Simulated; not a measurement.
# C3H7BO: single point in a Gaussian basis

Wanted for C3H7BO: a single point in a Gaussian basis. SMILES: BC1(O)CC1.

Program: an electronic-structure code, driven from Python. Level of theory: MP2/def2-SVP. These are calculated values, not measurements.

### Step 1. Starting point

Bond lengths: B1–C2 1.530 Å, C2–O3 1.380 Å, C2–C4 1.589 Å, C2–C5 1.538 Å, C4–C5 1.571 Å, B1–H6 1.229 Å, B1–H7 1.187 Å, O3–H8 0.941 Å, C4–H9 1.070 Å, C4–H10 1.111 Å, C5–H11 1.090 Å, C5–H12 1.108 Å. Angles (14 of 22 angles, heavy atoms first): B1–C2–O3 117.2°, B1–C2–C4 118.1°, B1–C2–C5 120.1°, O3–C2–C4 112.8°, O3–C2–C5 115.9°, C4–C2–C5 60.3°, C2–C4–C5 58.2°, C2–C5–C4 61.5°, C2–B1–H6 122.6°, C2–B1–H7 122.1°, C2–O3–H8 108.1°, C2–C4–H9 114.2°, C2–C4–H10 111.4°, C5–C4–H9 116.5°.

No structure file is read: the coordinates are typed or built in the script.

### Step 2. The script

File energy_c3h7bo.py:

```python
# -*- coding: utf-8 -*-
"""Single point of C3H7BO in a Gaussian basis."""

from pathlib import Path

import dft
import numpy as np

mol = (
    dft.Crystal.molecule()
    .atom("B", [-1.4674, 0.5138, 0.4112])
    .atom("C", [-0.1079, -0.1847, 0.3396])
    .atom("O", [0.191, -1.0861, 1.3413])
    .atom("C", [1.1514, 0.6735, -0.1114])
    .atom("C", [0.5489, -0.4541, -1.0243])
    .atom("H", [-1.6692, 1.4982, 1.1181])
    .atom("H", [-2.3902, 0.1676, -0.251])
    .atom("H", [-0.2763, -1.8833, 1.1652])
    .atom("H", [2.0551, 0.4342, 0.4097])
    .atom("H", [0.8484, 1.6831, -0.464])
    .atom("H", [-0.0246, -0.0795, -1.8716])
    .atom("H", [1.2179, -1.3377, -1.0288])
)

model = mol.calculation().basis(gaussian="def2-SVP").correlation("MP2").forces().orbitals()
print(model.to_yaml())
res = model.run(threads=1, pin="off", runs_dir="out")
data = res.report

print(f"E = {data['free_energy_ev']:.6f} eV = {data['free_energy_ev'] / 27.211386246:.7f} Ha")
print("converged:", data["converged"], " doubts:", data["published_state_doubts"] or "none")

parts = data["correlation"]
for name in ("random_phase", "coupled_cluster", "perturbative"):
    if name in parts:
        print(f"{name:16s} {parts[name]['energy']['hartree']:12.7f} Ha")
if "second_order" in parts:
    pair = parts["second_order"]
    print(f"MP2 same spin {pair['same_spin']['hartree']:.7f} Ha, opposite spin {pair['opposite_spin']['hartree']:.7f} Ha")

symbols = [site.symbol for site in mol.cartesian_sites]
print("forces (eV/A)")
for symbol, f in zip(symbols, data["forces_ev_ang"]):
    print(f"  {symbol:2s} {f[0]:9.4f} {f[1]:9.4f} {f[2]:9.4f}")

charges = data["charge_distribution"]
dipole = np.array(charges["dipole_moment_e_ang"]) * 4.803205
print("dipole (D): {:.3f} {:.3f} {:.3f}, length {:.3f}".format(*dipole, np.linalg.norm(dipole)))
print("atom  Mulliken   Lowdin")
for symbol, m, l in zip(symbols, charges["mulliken_charges_e"], charges["lowdin_charges_e"]):
    print(f"{symbol:4s} {m:9.3f} {l:8.3f}")

lines = Path(data["orbitals_path"]).read_text().splitlines()
field_of = lambda key: [line.split("=")[1].strip() for line in lines if line.startswith(key)]
orbitals = [(27.211386 * float(e), s, float(n)) for e, s, n in zip(field_of("Ene="), field_of("Spin="), field_of("Occup="))]
homo = max(e for e, _, n in orbitals if n > 0.5)
lumo = min(e for e, _, n in orbitals if n < 0.5)
for e, spin, n in sorted(orbitals):
    if homo - 6 < e < lumo + 5:
        print(f"{spin:6s} {e:10.3f} eV  occupation {n:.0f}")
```

### Step 3. Running it

Run with:

```bash
python energy_c3h7bo.py
```

What it wrote:

```text
crystal:
  periodic: [false, false, false]
  atoms:
    - { symbol: B, position_ang: [-1.4674, 0.5138, 0.4112] }
    - { symbol: C, position_ang: [-0.1079, -0.1847, 0.3396] }
    - { symbol: O, position_ang: [0.191, -1.0861, 1.3413] }
    - { symbol: C, position_ang: [1.1514, 0.6735, -0.1114] }
    - { symbol: C, position_ang: [0.5489, -0.4541, -1.0243] }
    - { symbol: H, position_ang: [-1.6692, 1.4982, 1.1181] }
    - { symbol: H, position_ang: [-2.3902, 0.1676, -0.251] }
    - { symbol: H, position_ang: [-0.2763, -1.8833, 1.1652] }
    - { symbol: H, position_ang: [2.0551, 0.4342, 0.4097] }
    - { symbol: H, position_ang: [0.8484, 1.6831, -0.464] }
    - { symbol: H, position_ang: [-0.0246, -0.0795, -1.8716] }
    - { symbol: H, position_ang: [1.2179, -1.3377, -1.0288] }
basis:
  gaussian:
    orbitals: def2-SVP
correlation:
  method: mp2
output:
  orbitals: {}
  forces: true

E = -5922.647998 eV = -217.6532994 Ha
converged: True  doubts: none
MP2 same spin -0.1619359 Ha, opposite spin -0.5196653 Ha
forces (eV/A)
  B    -1.1259    1.4148    0.6323
  C     3.1643    0.6342   -2.0819
  O     0.7616    0.5695    1.3370
  C    -3.7549   -1.1763   -1.1777
  C     0.7220    0.9169    2.2386
  H     0.2083   -0.5208   -0.1008
  H    -0.3823   -0.2861   -0.3338
  H    -0.7195   -1.2022   -0.3134
  H     0.7083    0.2252    0.3543
  H     0.8678   -0.3283    0.5325
  H     0.2668   -0.4664   -0.4780
  H    -0.7164    0.2195   -0.6089
dipole (D): -0.426 -0.922 -0.960, length 1.397
atom  Mulliken   Lowdin
B        0.196    0.004
C       -0.011   -0.150
O       -0.309    0.178
C       -0.098    0.001
C       -0.084   -0.019
H       -0.059   -0.031
H       -0.066   -0.038
H        0.177   -0.030
H        0.069    0.012
H        0.065    0.028
H        0.058    0.021
H        0.062    0.024
Alpha     -15.079 eV  occupation 2
Alpha     -14.767 eV  occupation 2
Alpha     -13.451 eV  occupation 2
Alpha     -13.396 eV  occupation 2
Alpha     -10.727 eV  occupation 2
Alpha     -10.220 eV  occupation 2
Alpha       1.980 eV  occupation 0
Alpha       5.001 eV  occupation 0
Alpha       5.996 eV  occupation 0
Alpha       6.088 eV  occupation 0
Alpha       6.658 eV  occupation 0
```

Run time: 4.7 s. Hardware: 1 thread of Arm Neoverse V1, shared host; peak memory 0.31 GiB.

Lines on the test bed's own set-up are left out of the output.

A comment line of the script is reworded here; the code is as run.

### Step 4. Size and end state of the run

From the engine's report, whether the script printed it or not:

| item | value |
| --- | --- |
| SCF cycles in all | 16 |
| orbitals (without the frozen core) | 100 |
| total energy (eV) | -5922.64800 |

### Step 5. The molecule's orbitals and density

The fields below are evaluated on a grid from the run's orbitals.

Frontier orbitals at MP2/def2-SVP, with the share of their density that lies nearest to each atom:

```csv
orbital,energy (eV),lies on
HOMO-1,-10.73,C5 28 %; C4 17 %; O3 16 %
HOMO,-10.22,"C2, C4 about 27 % each; C5 9 %; H6, H7 about 6 % each"
LUMO,1.98,"B1 45 %; H6, H7 about 16 % each"
```

ELF in a plane through or near 4 of the atoms.

Values, 10 rows by 14 columns:
```
0.00 0.00 0.00 0.00 0.00 0.00 0.00 0.00 0.00 0.00 0.00 0.00 0.00 0.00
0.00 0.00 0.00 0.00 0.00 0.00 0.00 0.00 0.00 0.00 0.00 0.00 0.00 0.00
0.00 0.00 0.00 0.00 0.00 0.02 0.26 0.75 0.50 0.01 0.00 0.00 0.00 0.00
0.00 0.00 0.00 0.00 0.00 0.42 0.83 0.65 0.58 0.04 0.00 0.00 0.00 0.00
0.00 0.00 0.00 0.00 0.01 0.02 0.32 0.75 0.43 0.12 0.08 0.04 0.00 0.00
0.00 0.00 0.00 0.15 0.77 0.59 0.76 0.77 0.77 0.53 0.99 0.83 0.10 0.00
0.00 0.00 0.00 0.09 0.43 0.60 0.92 0.53 0.04 0.93 1.00 0.96 0.18 0.00
0.00 0.00 0.00 0.01 0.11 0.81 1.00 0.96 0.01 0.07 0.48 0.11 0.00 0.00
0.00 0.00 0.00 0.00 0.00 0.04 0.22 0.03 0.00 0.00 0.00 0.00 0.00 0.00
0.00 0.00 0.00 0.00 0.00 0.00 0.00 0.00 0.00 0.00 0.00 0.00 0.00 0.00
```
The map spans 9.7 Å across and 9.6 Å up, centred on the molecule. Atoms in the plane (x, y in Å): O3 (0.0, 1.5), C4 (-0.9, -0.8), H6 (2.2, -0.8), H10 (-0.5, -1.8).

log10 of the density (e/Å³) in the same plane.

Ten even steps from ' ' (-4.0) to '@' (0.9):
```
                                                        
                                                        
                        ..........                      
                    ..::----==----..                    
                  ::--==++******++--::..                
                ::--==****##%%##**==--::                
            ....--==++##%%@@@@%%##++==--::....          
          ..::::--==++##%%@@@@%%##++====--::::..        
        ..::----==++++**##%%%%%%##****++++==----::..    
        ..::====++****####%%%%%%####******++====::..    
        ::--==++####%%%%%%%%%%########%%####++==--::..  
        ::--==++##%%%%@@@@####****####%%%%##**++--::..  
        ..::==++**####%%%%##**++++****####**++==--::    
        ..::--==++**##%%%%##**++====++++++++==--::..    
          ..::--==++++******++==------------::::..      
            ..::----==++++====--::::::::::......        
                ....::::--::::....                      
                      ......                            
                                                        
                                                        
```
The map spans 9.7 Å across and 9.6 Å up, centred on the molecule. Atoms in the plane (x, y in Å): O3 (0.0, 1.5), C4 (-0.9, -0.8), H6 (2.2, -0.8), H10 (-0.5, -1.8).

On the surface of density 0.002 e/bohr³ the electrostatic potential runs from -1.62 V near O3 to 2.30 V near B1.

### Step 6. Results

```
                                      quantity          value
                                  total energy  -5922.6480 eV
                                 largest force     4.107 eV/Å
                                 dipole moment         1.40 D
HOMO-LUMO gap of the mean field (MP2/def2-SVP)       12.20 eV
```

Forces reach 4.11 eV/Å, so the atoms aren't at rest. Reading the output:
- The geometry is a force-field or estimated start, not a minimum of this method, and the basis set is short of its limit.
- The Löwdin charges here are taken after orthogonalising the functions within each atom; they differ from plain Löwdin charges, and their signs can be unphysical.
- Alpha marks a spatial orbital of a restricted run, filled by both spins.
- Levels such as HOMO and LUMO are orbital energies: in Hartree-Fock the gap is too wide and the LUMO hangs on the basis.
- Inner cores stay frozen, so this is valence correlation.
